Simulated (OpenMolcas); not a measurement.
# Re³⁺ among point charges: CASSCF and CASPT2 levels and susceptibility, part 2 of 2

How does a field of 6 point charges split the states of Re³⁺, and what χT follows?

OpenMolcas 26.06; ANO-RCC-VDZP, DKH2, active space 4 electrons in 5 orbitals (5d), orbitals: per spin and parity. Surroundings: 6 point charges of -1.7 e arranged as an octahedron (Oh), 1.82 Å from the ion. The steps go on from the part before.

## (7) CASPT2: IPEA 0.25, imaginary shift 0.1 (closed shells correlated: 5s 5p)

a.inp reads:

```
>>> COPY JOB001 $Project.JobIph
&CASPT2
Multistate=5 1 2 3 4 5
NoMult
Frozen=14 16
IPEA=0.25
Imaginary=0.1
MaxIter=60
WThr=0.0 0.3 0.05
PrWF=0.5
NoMix
>>> COPY JOB002 $Project.JobIph
&CASPT2
Multistate=45 1 2 3 4 5 6 7 8 9 10 11 12 13 14 15 16 17 18 19 20 21 22
23 24 25 26 27 28 29 30 31 32 33 34 35 36 37 38 39 40 41 42 43 44 45
NoMult
Frozen=14 16
IPEA=0.25
Imaginary=0.1
MaxIter=60
WThr=0.0 0.3 0.05
PrWF=0.5
NoMix
>>> COPY JOB003 $Project.JobIph
&CASPT2
Multistate=50 1 2 3 4 5 6 7 8 9 10 11 12 13 14 15 16 17 18 19 20 21 22
23 24 25 26 27 28 29 30 31 32 33 34 35 36 37 38 39 40 41 42 43 44 45 46
47 48 49 50
NoMult
Frozen=14 16
IPEA=0.25
Imaginary=0.1
MaxIter=60
WThr=0.0 0.3 0.05
PrWF=0.5
NoMix
```

Standard output:

```text
Orbital specifications:
      -----------------------

      Symmetry species                           1   2
                                                ag  au
      Frozen orbitals                           14  16
      Inactive orbitals                          1   3
      Active orbitals                            5   0
      Secondary orbitals                        16  13
      Deleted orbitals                           0   0
      Number of basis functions                 36  32
Type of calculation                        SS-CASPT2
      Fock operator                              state-specific
      IPEA shift                                 0.25
      Real shift                                 0.00
      Imaginary shift                            0.10
      The input orbitals will be transformed to quasi-canonical
Reference energy:      -16683.7932678098
      E2 (Non-variational):      -0.1974290782
      Shift correction:          -0.0000858167
      E2 (Variational):          -0.1975148949
      Total energy:          -16683.9907827047
      Residual norm:              0.0000001104
      Reference weight:           0.96473
      Contributions to the CASPT2 correlation energy
      Active & Virtual Only:         -0.0216912173
      One Inactive Excited:          -0.0897687745
      Two Inactive Excited:          -0.0859690863
Reference energy:      -16683.7932678097
      E2 (Non-variational):      -0.1974249194
      Shift correction:          -0.0000858076
      E2 (Variational):          -0.1975107270
      Total energy:          -16683.9907785368
      Residual norm:              0.0000000983
      Reference weight:           0.96473
      Contributions to the CASPT2 correlation energy
      Active & Virtual Only:         -0.0216912024
      One Inactive Excited:          -0.0897645550
      Two Inactive Excited:          -0.0859691620
::    CASPT2 Root  1     Total energy: -16683.99078270
::    CASPT2 Root  2     Total energy: -16683.99077854
::    CASPT2 Root  3     Total energy: -16683.89139391
::    CASPT2 Root  4     Total energy: -16683.89139388
::    CASPT2 Root  5     Total energy: -16683.89077705
Orbital specifications:
      -----------------------

      Symmetry species                           1   2
                                                ag  au
      Frozen orbitals                           14  16
      Inactive orbitals                          1   3
      Active orbitals                            5   0
      Secondary orbitals                        16  13
      Deleted orbitals                           0   0
      Number of basis functions                 36  32
Type of calculation                        SS-CASPT2
      Fock operator                              state-specific
      IPEA shift                                 0.25
      Real shift                                 0.00
      Imaginary shift                            0.10
      The input orbitals will be transformed to quasi-canonical
Reference energy:      -16683.8078993492
      E2 (Non-variational):      -0.2048761785
      Shift correction:          -0.0001241335
      E2 (Variational):          -0.2050003120
      Total energy:          -16684.0128996612
      Residual norm:              0.0000006852
      Reference weight:           0.96089
      Contributions to the CASPT2 correlation energy
      Active & Virtual Only:         -0.0288461762
      One Inactive Excited:          -0.0870202131
      Two Inactive Excited:          -0.0890097892
Reference energy:      -16683.8078993492
      E2 (Non-variational):      -0.2048472484
      Shift correction:          -0.0001223646
      E2 (Variational):          -0.2049696130
      Total energy:          -16684.0128689622
      Residual norm:              0.0000005681
      Reference weight:           0.96094
      Contributions to the CASPT2 correlation energy
      Active & Virtual Only:         -0.0288296470
      One Inactive Excited:          -0.0870075347
      Two Inactive Excited:          -0.0890100666
::    CASPT2 Root  1     Total energy: -16684.01289966
::    CASPT2 Root  2     Total energy: -16684.01286896
::    CASPT2 Root  3     Total energy: -16684.01287641
::    CASPT2 Root  4     Total energy: -16683.92280065
::    CASPT2 Root  5     Total energy: -16683.92271836
::    CASPT2 Root  6     Total energy: -16683.92585247
::    CASPT2 Root  7     Total energy: -16683.92568772
::    CASPT2 Root  8     Total energy: -16683.92608634
::    CASPT2 Root  9     Total energy: -16683.92303363
::    CASPT2 Root 10     Total energy: -16683.92313811
::    CASPT2 Root 11     Total energy: -16683.92308973
::    CASPT2 Root 12     Total energy: -16683.91465770
::    CASPT2 Root 13     Total energy: -16683.91382035
::    CASPT2 Root 14     Total energy: -16683.90203819
::    CASPT2 Root 15     Total energy: -16683.90160476
::    CASPT2 Root 16     Total energy: -16683.86867081
::    CASPT2 Root 17     Total energy: -16683.86854882
::    CASPT2 Root 18     Total energy: -16683.86893569
::    CASPT2 Root 19     Total energy: -16683.86610241
::    CASPT2 Root 20     Total energy: -16683.86608470
::    CASPT2 Root 21     Total energy: -16683.86689781
::    CASPT2 Root 22     Total energy: -16683.81885775
::    CASPT2 Root 23     Total energy: -16683.81885719
::    CASPT2 Root 24     Total energy: -16683.81884144
::    CASPT2 Root 25     Total energy: -16683.81726134
::    CASPT2 Root 26     Total energy: -16683.81713842
::    CASPT2 Root 27     Total energy: -16683.81713432
::    CASPT2 Root 28     Total energy: -16683.81137395
::    CASPT2 Root 29     Total energy: -16683.81137638
::    CASPT2 Root 30     Total energy: -16683.79860829
Orbital specifications:
      -----------------------

      Symmetry species                           1   2
                                                ag  au
      Frozen orbitals                           14  16
      Inactive orbitals                          1   3
      Active orbitals                            5   0
      Secondary orbitals                        16  13
      Deleted orbitals                           0   0
      Number of basis functions                 36  32
Type of calculation                        SS-CASPT2
      Fock operator                              state-specific
      IPEA shift                                 0.25
      Real shift                                 0.00
      Imaginary shift                            0.10
      The input orbitals will be transformed to quasi-canonical
Reference energy:      -16683.7697265099
      E2 (Non-variational):      -0.2072814735
      Shift correction:          -0.0001247139
      E2 (Variational):          -0.2074061875
      Total energy:          -16683.9771326974
      Residual norm:              0.0000006755
      Reference weight:           0.96020
      Contributions to the CASPT2 correlation energy
      Active & Virtual Only:         -0.0301391463
      One Inactive Excited:          -0.0878290567
      Two Inactive Excited:          -0.0893132705
Reference energy:      -16683.7697265099
      E2 (Non-variational):      -0.2072210991
      Shift correction:          -0.0001248311
      E2 (Variational):          -0.2073459301
      Total energy:          -16683.9770724400
      Residual norm:              0.0000006687
      Reference weight:           0.96020
      Contributions to the CASPT2 correlation energy
      Active & Virtual Only:         -0.0301050606
      One Inactive Excited:          -0.0878363413
      Two Inactive Excited:          -0.0892796972
::    CASPT2 Root  1     Total energy: -16683.97713270
::    CASPT2 Root  2     Total energy: -16683.97707244
::    CASPT2 Root  3     Total energy: -16683.97691096
::    CASPT2 Root  4     Total energy: -16683.97379650
::    CASPT2 Root  5     Total energy: -16683.97375243
::    CASPT2 Root  6     Total energy: -16683.94192391
::    CASPT2 Root  7     Total energy: -16683.89133350
::    CASPT2 Root  8     Total energy: -16683.89114646
::    CASPT2 Root  9     Total energy: -16683.89118142
::    CASPT2 Root 10     Total energy: -16683.88876565
::    CASPT2 Root 11     Total energy: -16683.88338335
::    CASPT2 Root 12     Total energy: -16683.88337396
::    CASPT2 Root 13     Total energy: -16683.88402710
::    CASPT2 Root 14     Total energy: -16683.88202213
::    CASPT2 Root 15     Total energy: -16683.88141891
::    CASPT2 Root 16     Total energy: -16683.83980792
::    CASPT2 Root 17     Total energy: -16683.82963579
::    CASPT2 Root 18     Total energy: -16683.82959846
::    CASPT2 Root 19     Total energy: -16683.83071462
::    CASPT2 Root 20     Total energy: -16683.82706965
::    CASPT2 Root 21     Total energy: -16683.82702502
::    CASPT2 Root 22     Total energy: -16683.82698473
::    CASPT2 Root 23     Total energy: -16683.78914529
::    CASPT2 Root 24     Total energy: -16683.78907799
::    CASPT2 Root 25     Total energy: -16683.78912268
::    CASPT2 Root 26     Total energy: -16683.78615159
::    CASPT2 Root 27     Total energy: -16683.78620460
::    CASPT2 Root 28     Total energy: -16683.78318465
::    CASPT2 Root 29     Total energy: -16683.76397675
::    CASPT2 Root 30     Total energy: -16683.76401087
```

This run took 12 s in all on 1 thread, shared host.

SS-CASPT2: lowest energy less the reference's lowest, -0.2050 hartree; reference weights 0.942 to 0.966.

States without spin-orbit coupling:

| state | degeneracy | E (cm-1) | free-ion L (%) |
| --- | --- | --- | --- |
| 3T1 | 3 | 0 | H (39) |
| 5E | 2 | 4851 | D (100) |
| 1T2 | 3 | 7867 | G (51) |
| 1E | 2 | 8583 | I (55) |
| 1A1 | 1 | 15573 | G (44) |
| 3T1 | 3 | 19096 | H (46) |
| 3T2 | 3 | 19708 | F (55) |
| 3E | 2 | 19780 | H (85) |
| 3A1 | 1 | 21558 | G (100) |
| 3A2 | 1 | 21741 | F (100) |
| 3E | 2 | 24375 | D (56) |
| 1T2 | 3 | 26702 | I (60) |
| 5T2 | 3 | 26709 | D (100) |
| 1A2 | 1 | 27240 | I (90) |
| 1T1 | 3 | 28375 | G (43) |
| 1E | 2 | 28787 | D (45) |
| 3T1 | 3 | 31640 | G (32) |
| 3T2 | 3 | 32157 | D (40) |
| 1A1 | 1 | 37985 | G (80) |
| 1T1 | 3 | 40142 | G (52) |
| 1T2 | 3 | 40791 | F (60) |
| 3T1 | 3 | 42585 | H (52) |
| 3T2 | 3 | 42952 | H (59) |
| 3E | 2 | 44226 | G (44) |

With spin-orbit coupling:

```tsv
E (cm-1)	Degeneracy	Label	2S+1
0	1	A1	3
3400	3	T1	3
6000	2	E	3
6260	3	T2	3
11910	1	A2	5
12140	3	T2	5
12560	2	E	5
13200	3	T1	5
13290	1	A1	5
14400	3	T2	1
15050	2	E	1
21180	1	A1	3
23370	3	T1	3
24660	3	T1	3
25380	2	E	3
25400	1	A1	1
26510	3	T2	3
26660	3	T1	3
26810	3	T2	3
27550	3	T2	3
27830	3	T2	3
27890	2	E	3
28580	3	T1	3
28820	1	A2	3
```

Powder χT (cm³ K/mol): 0.00 at 2 K, 0.00 at 5 K, 0.01 at 10 K, 0.01 at 20 K, 0.03 at 50 K, 0.07 at 100 K, 0.10 at 150 K, 0.14 at 200 K, 0.17 at 250 K, 0.21 at 300 K.

A ligand-field fit to the states below 45000 cm-1 gives 10Dq = 22206 cm-1, B = 599 cm-1 and C = 2816 cm-1 (C/B = 4.70), with a deviation of 531 cm-1.

## (8) The methods side by side

A. CASSCF
B. SS-CASPT2, IPEA 0.25, imaginary shift 0.1 (closed shells correlated: 5s 5p)

| method | ground state | first state of that spin (cm-1) | first gap with spin-orbit (cm-1) | χT at 300 K |
| --- | --- | --- | --- | --- |
| A | 3T1 | 3E 18940 | 3244.5 | 0.22 |
| B | 3T1 | 3T1 19100 | 3403.1 | 0.21 |

## (9) Summary of results

What follows sums up all 2 parts.

```
                                            quantity                                                                        value
                                              method  SS-CASPT2, IPEA 0.25, imaginary shift 0.1 (closed shells correlated: 5s 5p)
                              spin-free ground state                                              3T1, 3-fold in its orbital part
first state of the same spin within the active space                                                            3T1 at 19100 cm⁻¹
                                        lowest level                                                                    1-fold A1
                                          next level                                                                  3403.1 cm⁻¹
                                         χT at 300 K                                                               0.21 cm³ K/mol
                           effective moment at 300 K                                                                      1.28 μB
```

Cost by method:

| method | time of its own steps | time with the reference |
| --- | --- | --- |
| A. CASSCF | 27 s | 27 s |
| B. SS-CASPT2, IPEA 0.25, imaginary shift 0.1, +5s 5p | 12 s | 39 s |

Times are of one thread on a shared host.

**Reading.** The spin-free ground state (3T1) comes to 39 % from free-ion H terms and has less than the highest spin computed. χT at 300 K is 0.21, against 1.00 cm³ K/mol for the spin alone, so spin-orbit coupling lowers it. A ligand-field fit to the states below 45000 cm-1 gives 10Dq = 22206 cm-1, B = 599 cm-1 and C = 2816 cm-1 (C/B = 4.70), with a deviation of 531 cm-1. CASPT2 does not keep the components of a term degenerate, and the means are used. The field of point charges can differ much from that of real complexes. With metal d orbitals alone active, the gaps between spin states are rough; where two lie within a few thousand cm-1, their order is open. This is an electrostatic model: the charges have no orbitals.
